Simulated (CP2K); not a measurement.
# CH3BrCl2Ga− (SMILES Cl[CH2][GaH-]([Cl])[Br]) at PM3, part 2 of 2

CP2K 2026.2. Earlier steps stand in the parts before.

### Step 3. Doublet [CH3BrCl2Ga]2−

Input file mol.inp:

```
&GLOBAL
    PROJECT mol
    RUN_TYPE ENERGY_FORCE
    PRINT_LEVEL MEDIUM
&END GLOBAL
&FORCE_EVAL
    METHOD QUICKSTEP
    &DFT
        CHARGE -2
        MULTIPLICITY 2
        SPIN_POLARIZED T
        &QS
            METHOD PM3
            EPS_DEFAULT 1.0E-10
            &SE
                &COULOMB
                    CUTOFF [angstrom] 50
                    RC_RANGE [angstrom] 0
                &END COULOMB
                &EXCHANGE
                    CUTOFF [angstrom] 50
                    RC_RANGE [angstrom] 0
                &END EXCHANGE
            &END SE
        &END QS
        &POISSON
            PERIODIC NONE
            POISSON_SOLVER ANALYTIC
        &END POISSON
        &SCF
            SCF_GUESS ATOMIC
            EPS_SCF 1.0E-07
            MAX_SCF 40
            &OT ON
                MINIMIZER DIIS
                PRECONDITIONER FULL_ALL
            &END OT
            &OUTER_SCF
                EPS_SCF 1.0E-07
                MAX_SCF 10
            &END OUTER_SCF
        &END SCF
        &PRINT
            &MOMENTS
                PERIODIC F
                REFERENCE COM
                MAX_MOMENT 1
            &END MOMENTS
            &MO_CUBES
                NLUMO 3
                NHOMO -1
                WRITE_CUBE F
            &END MO_CUBES
            &HIRSHFELD OFF
            &END HIRSHFELD
        &END PRINT
    &END DFT
    &SUBSYS
        &CELL
            ABC [angstrom] 15.7 15.6 16
            PERIODIC NONE
        &END CELL
        &COORD
            UNIT bohr
            Cl    -3.4005811     0.3852207     2.4475544
            C     -0.0208626     0.4392101     2.0875804
            Ga     0.6034462    -0.4841856    -1.6549466
            Cl    -1.2852405    -3.8842943    -2.7143837
            Br    -0.7018821     2.8730451    -4.1583612
            H      0.5685619     2.3216419     2.7154231
            H      0.7028836    -0.9125676     3.4776252
            H      3.5336934    -0.7380703    -2.2004727
        &END COORD
        &TOPOLOGY
            &CENTER_COORDINATES
            &END CENTER_COORDINATES
        &END TOPOLOGY
    &END SUBSYS
    &PRINT
        &FORCES ON
        &END FORCES
    &END PRINT
&END FORCE_EVAL
```

Launch:

```
$ OMP_NUM_THREADS=1 cp2k.psmp -i mol.inp > mol.out 2>&1
```

Output:

```text
CP2K| version string:                                       CP2K version 2026.2
 CP2K| Input file name                                                   mol.inp

 GLOBAL| Basis set file name                                           BASIS_SET
 GLOBAL| Potential file name                                           POTENTIAL
 GLOBAL| Coordinate file name                                      __STD_INPUT__
 GLOBAL| Method name                                                        CP2K
 GLOBAL| Project name                                                        mol
 GLOBAL| Run type                                                   ENERGY_FORCE
 GLOBAL| FFT library                                                       FFTW3
 GLOBAL| Diagonalization library                                       ScaLAPACK
 GLOBAL| Global print level                                               MEDIUM
 GLOBAL| Total number of message passing processes                             1
 GLOBAL| Number of threads for this process                                    1
 GLOBAL| CPU model name                                                  UNKNOWN

 CELL| Volume [angstrom^3]:                                          3918.720000
 CELL| Vector a [angstrom]:      15.700     0.000     0.000   |a| =    15.700000
 CELL| Vector b [angstrom]:       0.000    15.600     0.000   |b| =    15.600000
 CELL| Vector c [angstrom]:       0.000     0.000    16.000   |c| =    16.000000
 CELL| Angle (b,c), alpha [degree]:                                    90.000000
 CELL| Angle (a,c), beta  [degree]:                                    90.000000
 CELL| Angle (a,b), gamma [degree]:                                    90.000000
 CELL| Numerically orthorhombic:                                             YES
 CELL| Periodicity                                                          NONE

 GENERATE|  Preliminary Number of Bonds generated:                             0
 GENERATE|  Achieved consistency in connectivity generation.

                                   2008 - 2015

 SEMIEMPIRICAL|                             Coulomb Integral cutoff/taper values
 SEMIEMPIRICAL| Cutoff [a.u.]                                             94.486
 SEMIEMPIRICAL| Taper  [a.u.]                                             94.486
 SEMIEMPIRICAL| Range  [a.u.]                                              0.000

 SEMIEMPIRICAL|                            Exchange Integral cutoff/taper values
 SEMIEMPIRICAL| Cutoff [a.u.]                                             94.486
 SEMIEMPIRICAL| Taper  [a.u.]                                             94.486
 SEMIEMPIRICAL| Range  [a.u.]                                              0.000

 ATOMIC KIND INFORMATION

  1. Atomic kind: Cl                                    Number of atoms:       2

     Orbital Basis Set                                           Chlorine_STO-6G

       Number of orbital shell sets:                                           2
       Number of orbital shells:                                               2
       Number of primitive Cartesian functions:                               12
       Number of Cartesian basis functions:                                    4
       Number of spherical basis functions:                                    4
       Norm type:                                                              2

     AE Potential information for                                       Chlorine
       Gaussian exponent of the core charge distribution:               2.040608
       Electronic configuration (s p d ...):                       2   5   0   0

  2. Atomic kind: C                                     Number of atoms:       1

     Orbital Basis Set                                             Carbon_STO-6G

       Number of orbital shell sets:                                           2
       Number of orbital shells:                                               2
       Number of primitive Cartesian functions:                               12
       Number of Cartesian basis functions:                                    4
       Number of spherical basis functions:                                    4
       Norm type:                                                              2

     AE Potential information for                                         Carbon
       Gaussian exponent of the core charge distribution:               3.373250
       Electronic configuration (s p d ...):                       2   2   0   0

  3. Atomic kind: Ga                                    Number of atoms:       1

     Orbital Basis Set                                            Gallium_STO-6G

       Number of orbital shell sets:                                           2
       Number of orbital shells:                                               2
       Number of primitive Cartesian functions:                               12
       Number of Cartesian basis functions:                                    4
       Number of spherical basis functions:                                    4
       Norm type:                                                              2

     AE Potential information for                                        Gallium
       Gaussian exponent of the core charge distribution:               1.259763
       Electronic configuration (s p d ...):                       2   1   0   0

  4. Atomic kind: Br                                    Number of atoms:       1

     Orbital Basis Set                                            Bromine_STO-6G

[... 110 lines left out ...]
  eps_taylor     :   0.10000E-15                  max_taylor     :             4
  ----------------------------------- OT ---------------------------------------

  Step     Update method      Time    Convergence         Total energy    Change
  ------------------------------------------------------------------------------
     1 OT DIIS     0.15E+00    0.0     0.14679547       -40.9817064610 -4.10E+01
     2 OT DIIS     0.15E+00    0.0     0.09634281       -43.0390147055 -2.06E+00
     3 OT DIIS     0.15E+00    0.0     0.05794406       -43.9002983367 -8.61E-01
[... 36 lines of this table left out ...]
    40 OT DIIS     0.15E+00    0.0     0.00017997       -44.6603830208 -3.60E-05

  Leaving inner SCF loop after reaching    40 steps.

  Core-core repulsion energy [eV]:                           1777.05000088300631
  Core Hamiltonian energy [eV]:                             -1955.20119192233074
  Two-electron integral energy [eV]:                        -2074.23926903996107
  Electronic energy [eV]:                                   -2992.32082644231150

  Total energy [eV]:                                        -1215.27082555930497

  Atomic reference energy [eV]:                              1211.40607713920167
  Heat of formation [kcal/mol]:                               -89.12322286126461

  outer SCF iter =    1 RMS gradient =   0.18E-03 energy =        -44.6603830208

  ----------------------------------- OT ---------------------------------------
  Minimizer      : DIIS                : direct inversion
                                         in the iterative subspace
                                         using   7 DIIS vectors
                                         safer DIIS on
  Preconditioner : FULL_ALL            : diagonalization, state selective
  Precond_solver : DEFAULT
  stepsize       :    0.15000000                  energy_gap     :    0.08000000
  eps_taylor     :   0.10000E-15                  max_taylor     :             4
  ----------------------------------- OT ---------------------------------------

  Step     Update method      Time    Convergence         Total energy    Change
  ------------------------------------------------------------------------------
     1 OT DIIS     0.15E+00    0.1     0.00030064       -44.6603926448 -9.62E-06
     2 OT DIIS     0.15E+00    0.0     0.00026299       -44.6604022717 -9.63E-06
     3 OT DIIS     0.15E+00    0.0     0.00015167       -44.6604322397 -3.00E-05
[... 33 lines of this table left out ...]
    37 OT DIIS     0.15E+00    0.0     0.00000009       -44.6605369637 -6.39E-12

  *** SCF run converged in    37 steps ***

  Core-core repulsion energy [eV]:                           1777.05000088300631
  Core Hamiltonian energy [eV]:                             -1956.68920477846405
  Two-electron integral energy [eV]:                        -2071.27162132930789
  Electronic energy [eV]:                                   -2992.32501544311799

  Total energy [eV]:                                        -1215.27501456011146

  Atomic reference energy [eV]:                              1211.40607713920167
  Heat of formation [kcal/mol]:                               -89.21982352238550

  outer SCF iter =    2 RMS gradient =   0.89E-07 energy =        -44.6605369637
  outer SCF loop converged in   2 iterations or   77 steps

 POPULATION ANALYSIS

 # Atom  Element  Kind  Atomic population (alpha,beta)   Net charge  Spin moment
      1     Cl       1           3.600941     3.589829    -0.190770     0.011112
      4     Cl       1           3.889355     3.759600    -0.648955     0.129755
      2     C        2           2.065808     2.087127    -0.152935    -0.021318
[... 4 lines of this table left out ...]
      8     H        5           0.476654     0.582031    -0.058685    -0.105377
 # Total charge and spin        17.000000    16.000000    -2.000000

 SE_DIPOLE| Dipole type                                             non-periodic
 SE_DIPOLE| Moment [a.u.]          -0.18334951      -1.68189727      -1.13457454
 SE_DIPOLE| Moment [Debye]         -0.46602793      -4.27495604      -2.88380057
 SE_DIPOLE| Derivative [a.u.]       0.00000000       0.00000000       0.00000000

 *** WARNING in qs_scf_post_se.F:140 :: Printing of MO cube files not ***
 *** implemented for Semi-Empirical method.                           ***

 ENERGY| Total FORCE_EVAL ( QS ) energy [hartree]            -44.660536963751255

 FORCES| Atomic forces [hartree/bohr]
 FORCES|   Atom     x               y               z               |f|
 FORCES|      1  1.13168143E-02 -1.62596276E-03 -9.11089715E-03   1.46192506E-02
 FORCES|      2 -1.12080060E-02  1.96286510E-03 -2.53030243E-03   1.16565290E-02
 FORCES|      3 -5.58744270E-03 -9.53244251E-04  4.23313198E-02   4.27091188E-02
[... 5 lines of this table left out ...]
 FORCES| Sum     1.26981758E-15 -2.98372438E-16 -2.63677968E-16
 FORCES| Total atomic force                                       1.33078506E-15

 MEMORY| Estimated peak process memory [MiB]                                 139

 -------------------------------------------------------------------------------
 ----                             MULTIGRID INFO                            ----
 -------------------------------------------------------------------------------
 total grid count     :          2970              cutoff [a.u.]            1.00

 -------------------------------------------------------------------------------
 -                                                                             -
 -                                T I M I N G                                  -
 -                                                                             -
 -------------------------------------------------------------------------------
 SUBROUTINE                       CALLS  ASD         SELF TIME        TOTAL TIME
                                MAXIMUM       AVERAGE  MAXIMUM  AVERAGE  MAXIMUM
 CP2K                                 1  1.0    0.004    0.004    1.940    1.940
 qs_forces                            1  2.0    0.000    0.000    1.928    1.928
 qs_energies                          1  3.0    0.000    0.000    1.924    1.924
 scf_env_do_scf                       1  4.0    0.000    0.000    1.918    1.918
 scf_env_do_scf_inner_loop           77  5.0    0.006    0.006    1.889    1.889
 qs_scf_new_mos                      77  6.0    0.001    0.001    1.752    1.752
 qs_scf_loop_do_ot                   77  7.0    0.001    0.001    1.752    1.752
 ot_scf_mini                         77  8.0    0.002    0.002    1.679    1.679
 dbcsr_multiply_generic            3650 11.3    0.098    0.098    1.533    1.533
 ot_mini                             77  9.0    0.001    0.001    1.205    1.205
 qs_ot_get_derivative               154 10.0    0.001    0.001    0.970    0.970
 make_m2s                          7300 12.3    0.049    0.049    0.620    0.620
 multiply_cannon                   3650 12.3    0.262    0.262    0.448    0.448
 qs_ot_get_derivative_taylor         76 11.0    0.004    0.004    0.436    0.436
 qs_ot_get_p                        158  8.9    0.001    0.001    0.339    0.339
 -------------------------------------------------------------------------------

 -------------------------------------------------------------------------------
```

Run time: 2.4 s. Hardware: 1 thread of Arm Neoverse N1, shared host; peak memory 0.14 GiB.

### Step 4. Outcome

What follows sums up all 2 parts.

Level: PM3.

| quantity | value |
| --- | --- |
| singlet CH3BrCl2Ga−: total energy | -44.73367 Eh |
| singlet CH3BrCl2Ga−: heat of formation at this unrelaxed shape | -135.1 kcal/mol |
| singlet CH3BrCl2Ga−: largest force on an atom | 2.754 eV/Å |
| doublet [CH3BrCl2Ga]2−: total energy | -44.66054 Eh |
| doublet [CH3BrCl2Ga]2−: heat of formation at this unrelaxed shape | -89.2 kcal/mol |
| doublet [CH3BrCl2Ga]2−: largest force on an atom | 2.196 eV/Å |
| vertical electron affinity (to the doublet dianion) | -1.990 eV |

**Reading.** The dianion lies 1.99 eV (46 kcal/mol) above the anion: the electron isn't bound at this level. The largest force (singlet CH3BrCl2Ga−) is 2.75 eV/Å: the shape isn't a stationary point for this species at this level.
